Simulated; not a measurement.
# Ta2W3: properties of a relaxed candidate, part 4 of 4

Aim: for this structure of Ta2W3, compute bands, density of states and charges, tighten the relaxation, compute its phonons and get its elastic tensor.

DFT PBE, scalar-relativistic, plane waves, PAW. Earlier steps stand in the parts before.

## Step 6: Strained cells: the elastic tensor

The input, input.yaml:

```yaml
crystal:
  lattice:
    - [0.0, 2.2988275358, 11.3744704023]
    - [1.611379921, 0.0, 11.3744704023]
    - [1.611379921, 2.2988275358, 0.0]
  atoms:
    - { symbol: Ta, position: [0.6007082863, 0.6007082863, 0.3992917137] }
    - { symbol: Ta, position: [0.3992917137, 0.3992917137, 0.6007082863] }
    - { symbol: W, position: [0.201777976, 0.201777976, 0.798222024] }
    - { symbol: W, position: [0.798222024, 0.798222024, 0.201777976] }
    - { symbol: W, position: [0.0, 0.0, 0.0] }
basis:
  ecutwfc: 420
kpoints:
  mp_grid: { grid: [14, 14, 14] }
hamiltonian:
  xc: pbe
scf:
  occupations: { method: fermi_dirac, width: 0.15 }
output:
  forces: true
  stress: true
  eigenvalues: true
elastic:
  mode: relaxed_ion
  amplitude: 0.005
  stencil: two_point
```

On the command line:

```bash
$ dft run input.yaml --threads 4 --pin off --max-ram 8192MiB --backend cpu --events-out ev --progress --plain --runs-dir out
```

Standard output:

```text
Warning: RAYON_NUM_THREADS=4 ignored (pool sized by the plan → 4); use --threads N
band count auto-derived: 44 (N_el = 68.0; filled up to band 34; 41 by the electrons, moments and atoms)
[... 9 set-up lines as earlier in the session ...]
Crystal: 5 atoms, lattice volume = 84.269 Å³
Basis set: ecut = 420 eV, 1661 PW (Γ), exchange–correlation on 160×160×40 points (8 copies of the dense FFT grid, shifted against one another)
Bands: 44, of which v1, the nominal top of the filled ones, is band 34 counted from 1 (33 counted from 0)
[... 2 set-up lines as earlier in the session ...]
k-points: 428 of 2744
[... 8 set-up lines as earlier in the session ...]
SCF iter   1: F=—  HF=-51019.419135 eV  |F-HF|=—  |Δ(HF+E_count)|=         —  Δρ=5.02e-3  dr2=2.59e-1  ethr=1.77e-3  ⟨swp⟩=5.0  Hψ=71016  notcnv=0
preconditioner: auto → Kerker (q_TF=auto, 2.632 Å⁻¹)  [metal: Δε(μ)=0.002 eV  Ē_g=5.391 eV  σ=0.150 eV  W_gap=0.00  n_scr=24 (ndim 8)  ℏωp=21.4 eV  f_vac=0.000  D(μ)=2.93/eV (n_scr^D=16)]
SCF iter   2: F=—  HF=-51019.411971 eV  |F-HF|=—  |Δ(HF+E_count)|=   7.16e-3  Δρ=2.98e-3  dr2=1.08e-1  ethr=3.82e-4  ⟨swp⟩=1.0  Hψ=22257  notcnv=0
SCF iter   3: F=—  HF=-51019.407141 eV  |F-HF|=—  |Δ(HF+E_count)|=   4.83e-3  Δρ=4.13e-4  dr2=5.55e-4  ethr=1.59e-4  ⟨swp⟩=1.0  Hψ=18805  notcnv=0
SCF iter   4: F=—  HF=-51019.407068 eV  |F-HF|=—  |Δ(HF+E_count)|=   7.29e-5  Δρ=7.24e-5  dr2=2.35e-5  ethr=8.16e-7  ⟨swp⟩=2.0  Hψ=23739  notcnv=0
SCF iter   5: F=—  HF=-51019.407072 eV  |F-HF|=—  |Δ(HF+E_count)|=   3.74e-6  Δρ=1.84e-5  dr2=3.12e-7  ethr=3.45e-8  ⟨swp⟩=1.8  Hψ=20918  notcnv=0
SCF iter   6: F=—  HF=-51019.407127 eV  |F-HF|=—  |Δ(HF+E_count)|=   5.55e-5  Δρ=2.94e-6  dr2=3.56e-9  ethr=4.58e-10  ⟨swp⟩=2.1  Hψ=29541  notcnv=0
SCF iter   7: F=—  HF=-51019.407127 eV  |F-HF|=—  |Δ(HF+E_count)|=  6.91e-10  Δρ=4.02e-7  dr2=2.15e-10  ethr=5.24e-12  ⟨swp⟩=2.4  Hψ=31283  notcnv=0
SCF iter   8: F=—  HF=-51019.407127 eV  |F-HF|=—  |Δ(HF+E_count)|=  2.91e-11  Δρ=5.63e-8  dr2=1.64e-12  ethr=3.17e-13 (applied; sched 1.00e-12)  ⟨swp⟩=1.2  Hψ=19216  notcnv=0
SCF iter   9: F=-51019.407127 eV  HF=-51019.407127 eV  |F-HF|=0.00e0  |Δ(HF+E_count)|=    0.00e0  Δρ=7.81e-9  dr2=3.32e-14  ethr=1.00e-12  ⟨swp⟩=5.5  Hψ=67640  notcnv=0
the search or the solves at the SCF's close seem to have found levels that the self-consistency loop had missed (the run counts 1). By its estimate they hold under 1e-12 electrons; where the run keeps them, the occupations were computed again with them
SCF 1 converged in 9 iterations: F = -51019.407127 eV  dr2 = 3.32e-14
relax step   1: F+E_penalty+E_count = -51019.40712727 eV  Δ(F+E_penalty+E_count) = +0.000e0 eV  max|allowed force component| = 5.746e-4 eV/Å  Δτ_max = 0.0000 Å  (9 SCF iters, accepted)
[... from here on, the SCF cycles and remarks between the steps are left out ...]
relax step   2: F+E_penalty+E_count = -51019.40712721 eV  Δ(F+E_penalty+E_count) = +5.921e-8 eV  max|allowed force component| = 1.215e-3 eV/Å  Δτ_max = 0.0001 Å  (8 SCF iters, rejected (line search))
relax step   3: F+E_penalty+E_count = -51019.40712728 eV  Δ(F+E_penalty+E_count) = -1.564e-8 eV  max|allowed force component| = 2.192e-6 eV/Å  Δτ_max = 0.0000 Å  (6 SCF iters, accepted)
relax step   1: F+E_penalty+E_count = -51019.40446152 eV  Δ(F+E_penalty+E_count) = +0.000e0 eV  max|allowed force component| = 3.447e-3 eV/Å  Δτ_max = 0.0000 Å  (9 SCF iters, accepted)
relax step   2: F+E_penalty+E_count = -51019.40446203 eV  Δ(F+E_penalty+E_count) = -5.089e-7 eV  max|allowed force component| = 8.695e-5 eV/Å  Δτ_max = 0.0002 Å  (10 SCF iters, accepted)
relax step   3: F+E_penalty+E_count = -51019.40446203 eV  Δ(F+E_penalty+E_count) = -6.985e-10 eV  max|allowed force component| = 6.330e-6 eV/Å  Δτ_max = 0.0000 Å  (10 SCF iters, accepted)
relax step   1: F+E_penalty+E_count = -51019.40452910 eV  Δ(F+E_penalty+E_count) = +0.000e0 eV  max|allowed force component| = 2.605e-3 eV/Å  Δτ_max = 0.0000 Å  (9 SCF iters, accepted)
relax step   2: F+E_penalty+E_count = -51019.40452940 eV  Δ(F+E_penalty+E_count) = -3.034e-7 eV  max|allowed force component| = 3.400e-5 eV/Å  Δτ_max = 0.0001 Å  (10 SCF iters, accepted)
relax step   1: F+E_penalty+E_count = -51019.40465467 eV  Δ(F+E_penalty+E_count) = +0.000e0 eV  max|allowed force component| = 1.477e-2 eV/Å  Δτ_max = 0.0000 Å  (9 SCF iters, accepted)
relax step   2: F+E_penalty+E_count = -51019.40466402 eV  Δ(F+E_penalty+E_count) = -9.350e-6 eV  max|allowed force component| = 3.373e-4 eV/Å  Δτ_max = 0.0006 Å  (7 SCF iters, accepted)
relax step   3: F+E_penalty+E_count = -51019.40466402 eV  Δ(F+E_penalty+E_count) = -8.025e-9 eV  max|allowed force component| = 2.031e-5 eV/Å  Δτ_max = 0.0000 Å  (10 SCF iters, accepted)
relax step   1: F+E_penalty+E_count = -51019.40470795 eV  Δ(F+E_penalty+E_count) = +0.000e0 eV  max|allowed force component| = 1.426e-2 eV/Å  Δτ_max = 0.0000 Å  (9 SCF iters, accepted)
relax step   2: F+E_penalty+E_count = -51019.40471697 eV  Δ(F+E_penalty+E_count) = -9.021e-6 eV  max|allowed force component| = 1.592e-4 eV/Å  Δτ_max = 0.0006 Å  (7 SCF iters, accepted)
relax step   3: F+E_penalty+E_count = -51019.40471698 eV  Δ(F+E_penalty+E_count) = -3.136e-9 eV  max|allowed force component| = 2.706e-7 eV/Å  Δτ_max = 0.0000 Å  (10 SCF iters, accepted)
relax step   1: F+E_penalty+E_count = -51019.40447894 eV  Δ(F+E_penalty+E_count) = +0.000e0 eV  max|allowed force component| = 1.945e-2 eV/Å  Δτ_max = 0.0000 Å  (10 SCF iters, accepted)
relax step   2: F+E_penalty+E_count = -51019.40450006 eV  Δ(F+E_penalty+E_count) = -2.112e-5 eV  max|allowed force component| = 1.107e-3 eV/Å  Δτ_max = 0.0011 Å  (8 SCF iters, accepted)
relax step   3: F+E_penalty+E_count = -51019.40450026 eV  Δ(F+E_penalty+E_count) = -2.001e-7 eV  max|allowed force component| = 5.112e-5 eV/Å  Δτ_max = 0.0001 Å  (7 SCF iters, accepted)
relax step   4: F+E_penalty+E_count = -51019.40450026 eV  Δ(F+E_penalty+E_count) = -2.256e-10 eV  max|allowed force component| = 2.082e-6 eV/Å  Δτ_max = 0.0000 Å  (10 SCF iters, accepted)
relax step   1: F+E_penalty+E_count = -51019.40455246 eV  Δ(F+E_penalty+E_count) = +0.000e0 eV  max|allowed force component| = 1.832e-2 eV/Å  Δτ_max = 0.0000 Å  (10 SCF iters, accepted)
relax step   2: F+E_penalty+E_count = -51019.40457254 eV  Δ(F+E_penalty+E_count) = -2.008e-5 eV  max|allowed force component| = 9.512e-4 eV/Å  Δτ_max = 0.0009 Å  (8 SCF iters, accepted)
relax step   3: F+E_penalty+E_count = -51019.40457260 eV  Δ(F+E_penalty+E_count) = -5.685e-8 eV  max|allowed force component| = 3.837e-6 eV/Å  Δτ_max = 0.0001 Å  (6 SCF iters, accepted)
relax step   1: F+E_penalty+E_count = -51019.40640201 eV  Δ(F+E_penalty+E_count) = +0.000e0 eV  max|allowed force component| = 9.393e-3 eV/Å  Δτ_max = 0.0000 Å  (9 SCF iters, accepted)
relax step   2: F+E_penalty+E_count = -51019.40627695 eV  Δ(F+E_penalty+E_count) = +1.251e-4 eV  max|allowed force component| = 3.649e-2 eV/Å  Δτ_max = 0.0048 Å  (7 SCF iters, rejected (line search))
relax step   3: F+E_penalty+E_count = -51019.40641151 eV  Δ(F+E_penalty+E_count) = -9.499e-6 eV  max|allowed force component| = 1.681e-3 eV/Å  Δτ_max = 0.0010 Å  (7 SCF iters, accepted)
relax step   4: F+E_penalty+E_count = -51019.40641175 eV  Δ(F+E_penalty+E_count) = -2.412e-7 eV  max|allowed force component| = 1.144e-3 eV/Å  Δτ_max = 0.0005 Å  (10 SCF iters, accepted)
relax step   5: F+E_penalty+E_count = -51019.40641199 eV  Δ(F+E_penalty+E_count) = -2.435e-7 eV  max|allowed force component| = 2.583e-5 eV/Å  Δτ_max = 0.0002 Å  (10 SCF iters, accepted)
relax step   1: F+E_penalty+E_count = -51019.40640201 eV  Δ(F+E_penalty+E_count) = +0.000e0 eV  max|allowed force component| = 9.393e-3 eV/Å  Δτ_max = 0.0000 Å  (9 SCF iters, accepted)
relax step   2: F+E_penalty+E_count = -51019.40641198 eV  Δ(F+E_penalty+E_count) = -9.975e-6 eV  max|allowed force component| = 3.916e-4 eV/Å  Δτ_max = 0.0010 Å  (7 SCF iters, accepted)
relax step   3: F+E_penalty+E_count = -51019.40641199 eV  Δ(F+E_penalty+E_count) = -8.215e-9 eV  max|allowed force component| = 7.018e-5 eV/Å  Δτ_max = 0.0000 Å  (10 SCF iters, accepted)
relax step   4: F+E_penalty+E_count = -51019.40641199 eV  Δ(F+E_penalty+E_count) = -2.037e-10 eV  max|allowed force component| = 1.728e-6 eV/Å  Δτ_max = 0.0000 Å  (9 SCF iters, accepted)
relax step   1: F+E_penalty+E_count = -51019.40642792 eV  Δ(F+E_penalty+E_count) = +0.000e0 eV  max|allowed force component| = 6.661e-3 eV/Å  Δτ_max = 0.0000 Å  (8 SCF iters, accepted)
relax step   2: F+E_penalty+E_count = -51019.40644055 eV  Δ(F+E_penalty+E_count) = -1.263e-5 eV  max|allowed force component| = 2.080e-3 eV/Å  Δτ_max = 0.0013 Å  (7 SCF iters, accepted)
relax step   3: F+E_penalty+E_count = -51019.40644165 eV  Δ(F+E_penalty+E_count) = -1.101e-6 eV  max|allowed force component| = 1.544e-4 eV/Å  Δτ_max = 0.0004 Å  (11 SCF iters, accepted)
relax step   4: F+E_penalty+E_count = -51019.40644166 eV  Δ(F+E_penalty+E_count) = -2.219e-9 eV  max|allowed force component| = 1.134e-5 eV/Å  Δτ_max = 0.0000 Å  (10 SCF iters, accepted)
relax step   1: F+E_penalty+E_count = -51019.40642792 eV  Δ(F+E_penalty+E_count) = +0.000e0 eV  max|allowed force component| = 6.661e-3 eV/Å  Δτ_max = 0.0000 Å  (8 SCF iters, accepted)
relax step   2: F+E_penalty+E_count = -51019.40644161 eV  Δ(F+E_penalty+E_count) = -1.369e-5 eV  max|allowed force component| = 5.524e-4 eV/Å  Δτ_max = 0.0018 Å  (7 SCF iters, accepted)
relax step   3: F+E_penalty+E_count = -51019.40644165 eV  Δ(F+E_penalty+E_count) = -4.625e-8 eV  max|allowed force component| = 1.536e-4 eV/Å  Δτ_max = 0.0001 Å  (6 SCF iters, accepted)
relax step   4: F+E_penalty+E_count = -51019.40644166 eV  Δ(F+E_penalty+E_count) = -2.619e-9 eV  max|allowed force component| = 1.310e-6 eV/Å  Δτ_max = 0.0000 Å  (10 SCF iters, accepted)
relax step   1: F+E_penalty+E_count = -51019.40660701 eV  Δ(F+E_penalty+E_count) = +0.000e0 eV  max|allowed force component| = 5.593e-5 eV/Å  Δτ_max = 0.0000 Å  (8 SCF iters, accepted)
relax step   2: F+E_penalty+E_count = -51019.40660701 eV  Δ(F+E_penalty+E_count) = -1.673e-10 eV  max|allowed force component| = 2.221e-6 eV/Å  Δτ_max = 0.0000 Å  (10 SCF iters, accepted)
relax step   1: F+E_penalty+E_count = -51019.40660701 eV  Δ(F+E_penalty+E_count) = +0.000e0 eV  max|allowed force component| = 5.593e-5 eV/Å  Δτ_max = 0.0000 Å  (8 SCF iters, accepted)
relax step   2: F+E_penalty+E_count = -51019.40660701 eV  Δ(F+E_penalty+E_count) = +5.530e-10 eV  max|allowed force component| = 1.152e-4 eV/Å  Δτ_max = 0.0000 Å  (10 SCF iters, rejected (line search))
relax step   3: F+E_penalty+E_count = -51019.40660701 eV  Δ(F+E_penalty+E_count) = -2.037e-10 eV  max|allowed force component| = 2.012e-6 eV/Å  Δτ_max = 0.0000 Å  (10 SCF iters, accepted)
iter 1 solved again at ethr=1.00e-12 eV; its pass at ethr=3.10e-3 eV (dr2=4.97e-11 eV) is discarded
SCF iter   1: F=—  HF=-51019.406602 eV  |F-HF|=—  |Δ(HF+E_count)|=         —  Δρ=3.84e-7  dr2=4.94e-11  ethr=1.00e-12  ⟨swp⟩=2.6  Hψ=136757  notcnv=0
SCF iter   2: F=—  HF=-51019.406607 eV  |F-HF|=—  |Δ(HF+E_count)|=   4.94e-6  Δρ=1.66e-7  dr2=7.77e-12  ethr=7.26e-14 (applied; sched 1.00e-12)  ⟨swp⟩=3.0  Hψ=79717  notcnv=0
SCF iter   3: F=—  HF=-51019.406607 eV  |F-HF|=—  |Δ(HF+E_count)|=  2.18e-11  Δρ=1.15e-7  dr2=3.86e-12  ethr=1.14e-14 (applied; sched 1.00e-12)  ⟨swp⟩=1.0  Hψ=32737  notcnv=0
SCF iter   4: F=—  HF=-51019.406607 eV  |F-HF|=—  |Δ(HF+E_count)|=    0.00e0  Δρ=5.66e-8  dr2=1.09e-12  ethr=5.68e-15 (applied; sched 1.00e-12)  ⟨swp⟩=1.0  Hψ=32736  notcnv=0
SCF iter   5: F=—  HF=-51019.406607 eV  |F-HF|=—  |Δ(HF+E_count)|=  7.28e-12  Δρ=5.12e-8  dr2=8.89e-13  ethr=1.60e-15 (applied; sched 1.00e-12)  ⟨swp⟩=1.0  Hψ=32738  notcnv=0
SCF iter   6: F=—  HF=-51019.406607 eV  |F-HF|=—  |Δ(HF+E_count)|=  3.64e-11  Δρ=4.90e-8  dr2=8.06e-13  ethr=1.31e-15 (applied; sched 1.00e-12)  ⟨swp⟩=1.0  Hψ=32736  notcnv=0
iter 7 did not close the SCF: its close was put off for the readings that it lacked (scf_convergence_deferred on its scf_iter line)
SCF iter   7: F=-51019.406607 eV  HF=-51019.406607 eV  |F-HF|=1.46e-11  |Δ(HF+E_count)|=  7.28e-12  Δρ=1.59e-8  dr2=7.66e-14  ethr=1.19e-15 (applied; sched 1.00e-12)  ⟨swp⟩=1.1  Hψ=32916  notcnv=0
iter 8 did not close the SCF: its close was put off for the readings that it lacked (scf_convergence_deferred on its scf_iter line)
SCF iter   8: F=-51019.406607 eV  HF=-51019.406607 eV  |F-HF|=0.00e0  |Δ(HF+E_count)|=  1.46e-11  Δρ=1.61e-8  dr2=8.93e-14  ethr=1.47e-16 (applied; sched 1.00e-12)  ⟨swp⟩=1.0  Hψ=32751  notcnv=0
SCF iter   9: F=—  HF=-51019.406607 eV  |F-HF|=—  |Δ(HF+E_count)|=    0.00e0  Δρ=2.21e-8  dr2=1.62e-13  ethr=1.47e-16 (applied; sched 1.00e-12)  ⟨swp⟩=1.0  Hψ=32736  notcnv=0
iter 10 did not close the SCF: its close was put off for the readings that it lacked (scf_convergence_deferred on its scf_iter line)
SCF iter  10: F=-51019.406607 eV  HF=-51019.406607 eV  |F-HF|=0.00e0  |Δ(HF+E_count)|=  1.46e-11  Δρ=3.94e-10  dr2=1.86e-16  ethr=2.38e-16 (applied; sched 1.00e-12)  ⟨swp⟩=2.0  Hψ=42990  notcnv=0
iter 11 did not close the SCF: its close was put off for the readings that it lacked (scf_convergence_deferred on its scf_iter line)
SCF iter  11: F=-51019.406607 eV  HF=-51019.406607 eV  |F-HF|=2.18e-11  |Δ(HF+E_count)|=  2.91e-11  Δρ=1.77e-10  dr2=4.64e-17  ethr=1.47e-16 (applied; sched 1.00e-12)  ⟨swp⟩=1.0  Hψ=32736  notcnv=0
SCF iter  12: F=-51019.406607 eV  HF=-51019.406607 eV  |F-HF|=2.18e-11  |Δ(HF+E_count)|=  7.28e-12  Δρ=3.33e-11  dr2=1.78e-18  ethr=1.00e-12  ⟨swp⟩=1.0  Hψ=68484  notcnv=0
SCF 56 converged in 12 iterations: F = -51019.406607 eV  dr2 = 1.78e-18
SCF converged after 11 iterations
Free energy (F): -51019.407127 eV
Harris-Foulkes:  -51019.407127 eV  (|F-HF|=1.46e-11)
Internal energy: -51019.182924 eV  (E = F + TS)
E sigma→0 (E₀):  -51019.295026 eV
Entropy (-TS):   -0.224203 eV (-44.841 meV/atom)
Fermi energy:    20.454419 eV
--- Per-component energies (eV) ---
  E_band       = -474.316742
  E_kinetic    = 2080.116897
  E_local      = -2979.671127  (includes V_loc(G=0)·N_el)
  E_nonlocal   = 32.016053
  E_hartree    = 1059.220837
  E_xc         = -1237.267181
  E_vxc        = -1123.887375  (∫ρ·V_xc dr)
  E_paw        = -42481.011697  (= ΣΔE_a)
  E_vpaw       = -601.332983  (= ΣTr[D̂ρ^β])
  E_aug_tail   = 0.000118  (compensation charges beyond the density's cutoff)
  E_ewald      = -7492.586824
  E_smearing   = -0.224203  (= −TS)
  E_closure    = 0.000000  (closes the sum)
  Σ components = -51019.407127   (vs F -51019.407127, Δ=0.00e0)
--- Forces (eV/Å), atoms counted from 1 ---
  atom   1  Ta     0.00000000     0.00000000    -0.00000216
  atom   2  Ta     0.00000000     0.00000000     0.00000216
  atom   3  W      0.00000000     0.00000000    -0.00000127
  atom   4  W      0.00000000     0.00000000     0.00000127
  atom   5  W      0.00000000     0.00000000     0.00000000
  max |Σ_I F_I| component: 2.12e-22 eV/Å
--- Stress (GPa, compression-positive) ---
       -0.000164       0.000000       0.000000
        0.000000       0.001102       0.000000
        0.000000       0.000000       0.000929
  P = ⅓ Tr σ = 0.0006 GPa (0.006 kbar)
--- Band table (eV; the first three rows and the last of 428) ---
  k-point 0: bands = ["-53.1817", "-53.1097", "-52.9729", "-46.6183", "-46.6177", "-17.7647", "-17.2975", "-17.2178", "-17.1133", "-16.9770", "-16.9289", "-16.9266", "-16.9218", "-16.7496", "-13.2490", "-13.1821", "-12.7557", "-12.7486", "-12.5474", "-12.5473", "11.8223", "13.3661", "13.6686", "15.1625", "15.4212", "17.8766", "18.3444", "19.1460", "19.6042", "19.9135", "19.9774", "20.0511", "20.2502", "20.5537", "20.7715", "20.8221", "21.5609", "22.3335", "22.4593", "22.6913", "23.0501", "23.1583", "23.3489", "23.3846"]
[... 3 lines left out ...]
--- Elastic constants: 6 strain directions × 2 members + reference (group order 8) ---
  dense FFT box of the reference and of every strained cell: 80×80×20
  strains applied: 11, 22, 33, 23, 13, 12; error gains: componentwise 1.00 (the most a stress slope's error grows in a printed constant), spectral 1.00 (1 for all six strains in a standard setting)
  reference relaxed by the batch: 3 steps; max|allowed force component| 5.75e-4 eV/Å at the deck's positions, 2.19e-6 at the last accepted step, 2.16e-6 by the solve of record
  largest displacement 2.2e-5 Å; the constants are those of the deck's cell at these positions:
  atoms:
    - { symbol: Ta, position: [0.6007078377753606, 0.6007078377753606, 0.39929216222463937] }
    - { symbol: Ta, position: [0.3992921622246392, 0.3992921622246392, 0.6007078377753607] }
    - { symbol: W, position: [0.2017789645230457, 0.2017789645230457, 0.7982210354769543] }
    - { symbol: W, position: [0.7982210354769542, 0.7982210354769542, 0.20177896452304578] }
    - { symbol: W, position: [-5.957432160238593e-23, -5.957432160238593e-23, 5.957432160238593e-23] }
  C = ∂σ_k/∂η_j (tension-positive GPa; Voigt order 11 22 33 23 13 12):
       400.130    182.004    183.861      0.000      0.000      0.000
       182.003    370.326    197.272      0.000      0.000      0.000
       183.834    197.245    393.813      0.000      0.000      0.000
         0.000      0.000      0.000    108.248      0.000      0.000
         0.000      0.000      0.000      0.000    103.975      0.000
         0.000      0.000      0.000      0.000      0.000     79.215
  reference stress σ⁰ (GPa):      0.000     -0.001     -0.001     -0.000     -0.000     -0.000
  C* (energy form; C + prestress term) asymmetry max|C*_kj − C*_jk| = 2.813e-2 GPa — a small one proves nothing (zero by symmetry where the batch's group is 432, −43m or m−3m); a large one is finite-difference/SCF noise where every solve meets its electron count
  moduli (Voigt/Reuss/Hill, GPa): K = 254.50/254.30/254.40   G = 98.36/96.92/97.64   E = 259.70   ν = 0.330
  mechanically stable: yes (min eigenvalue of sym C = 79.21 GPa)
  the stresses are not corrected for the forces that the relaxations left standing (`elastic.f_tol`)
  strain η (Voigt 11):  stress-route row diagonal C_11 = 400.13 GPa, energy-path curvature d²(F+E_count+ΔE)/dδ²/Ω₀ = 400.06 GPa
         δ    σ_11 (GPa)             F (eV)   n_scf  n_hpsi   n_pw
    -5.000e-3      -2.0388      -51019.4044620      14  382617   1663   relax 3 steps, max|allowed force component| 6.33e-6 eV/Å
     5.000e-3       1.9625      -51019.4045294      12  345303   1684   relax 2 steps, max|allowed force component| 3.40e-5 eV/Å
  strain η (Voigt 22):  stress-route row diagonal C_22 = 370.33 GPa, energy-path curvature d²(F+E_count+ΔE)/dδ²/Ω₀ = 370.31 GPa
         δ    σ_22 (GPa)             F (eV)   n_scf  n_hpsi   n_pw
    -5.000e-3      -1.8778      -51019.4046640      14  382813   1665   relax 3 steps, max|allowed force component| 2.03e-5 eV/Å
     5.000e-3       1.8254      -51019.4047170      13  364533   1682   relax 3 steps, max|allowed force component| 2.71e-7 eV/Å
  strain η (Voigt 33):  stress-route row diagonal C_33 = 393.81 GPa, energy-path curvature d²(F+E_count+ΔE)/dδ²/Ω₀ = 393.80 GPa
         δ    σ_33 (GPa)             F (eV)   n_scf  n_hpsi   n_pw
    -5.000e-3      -2.0072      -51019.4045003      11  328053   1668   relax 4 steps, max|allowed force component| 2.08e-6 eV/Å
     5.000e-3       1.9310      -51019.4045726      11  320216   1690   relax 3 steps, max|allowed force component| 3.84e-6 eV/Å
  strain η (Voigt 23):  stress-route row diagonal C_44 = 108.25 GPa, energy-path curvature d²(F+E_count+ΔE)/dδ²/Ω₀ = 108.26 GPa
         δ    σ_23 (GPa)             F (eV)   n_scf  n_hpsi   n_pw
    -5.000e-3      -0.5412      -51019.4064120      14  666188   1672   relax 5 steps, max|allowed force component| 2.58e-5 eV/Å
     5.000e-3       0.5412      -51019.4064120      13  633510   1672   relax 4 steps, max|allowed force component| 1.73e-6 eV/Å
  strain η (Voigt 13):  stress-route row diagonal C_55 = 103.98 GPa, energy-path curvature d²(F+E_count+ΔE)/dδ²/Ω₀ = 103.98 GPa
         δ    σ_13 (GPa)             F (eV)   n_scf  n_hpsi   n_pw
    -5.000e-3      -0.5199      -51019.4064417      14  666003   1672   relax 4 steps, max|allowed force component| 1.13e-5 eV/Å
     5.000e-3       0.5199      -51019.4064417      14  666272   1672   relax 4 steps, max|allowed force component| 1.31e-6 eV/Å
  strain η (Voigt 12):  stress-route row diagonal C_66 = 79.21 GPa, energy-path curvature d²(F+E_count+ΔE)/dδ²/Ω₀ = 79.19 GPa
         δ    σ_12 (GPa)             F (eV)   n_scf  n_hpsi   n_pw
    -5.000e-3      -0.3961      -51019.4066070      14  666423   1668   relax 2 steps, max|allowed force component| 2.22e-6 eV/Å
     5.000e-3       0.3961      -51019.4066070      12  601250   1668   relax 3 steps, max|allowed force component| 2.01e-6 eV/Å
```

Run time: 32 min. Hardware: 4 threads of Intel Xeon at 2.70GHz, shared host; peak memory 2.6 GiB.

Derived from the tensor and the density, 17.999 g/cm³, with v_l = √((B+4G/3)/ρ), v_t = √(G/ρ), v_m = [(2/v_t³+1/v_l³)/3]^(−1/3) and Θ = (ħ/k_B)·v_m·(6π²n/V)^(1/3):

| quantity | value |
| --- | --- |
| bulk modulus B | 254.4 GPa |
| shear modulus G | 97.6 GPa |
| B/G | 2.61 |
| universal anisotropy index | 0.08 |
| sound speeds v_l, v_t | 4622, 2329 m/s |
| Debye temperature Θ | 303 K |

Young's modulus by Cartesian direction:

```
direction  E (GPa)
(1, 0, 0)      285
(0, 1, 0)      246
(0, 0, 1)      264
(1, 1, 0)      224
(1, 0, 1)      270
(0, 1, 1)      284
(1, 1, 1)      254
```

## Step 7: What came out

What follows sums up all 4 parts.

| quantity | value |
| --- | --- |
| gap | none (metal) |
| states at the Fermi level | 2.93 per eV per cell |
| Bader charges | Ta +0.41, W -0.41 to -0.20 e |
| C11, C12, C44 (relaxed-ion) | 400, 182, 108 GPa |
| C33, C13, C66 (relaxed-ion) | 394, 184, 79 GPa |
| B, G, E (Hill) (relaxed-ion) | 254, 98, 260 GPa |
| Poisson ratio (relaxed-ion) | 0.33 |
| Debye temperature | 303 K |

In words: It comes out metallic. Of the projected weight within 0.25 eV of the Fermi level, the largest part is W 5d (46 %) and Ta 5d (44 %). Charge transfer between the atoms is moderate (Bader charges up to 0.4 e). It is stable against strain: the least eigenvalue of C is 79 GPa. B/G = 2.61 lies over 1.75, which by Pugh's rule of thumb suggests ductile behaviour; Young's modulus ranges from about 222 to 285 GPa with direction. Spin-orbit coupling is left out, which matters for the bands of Ta, W.
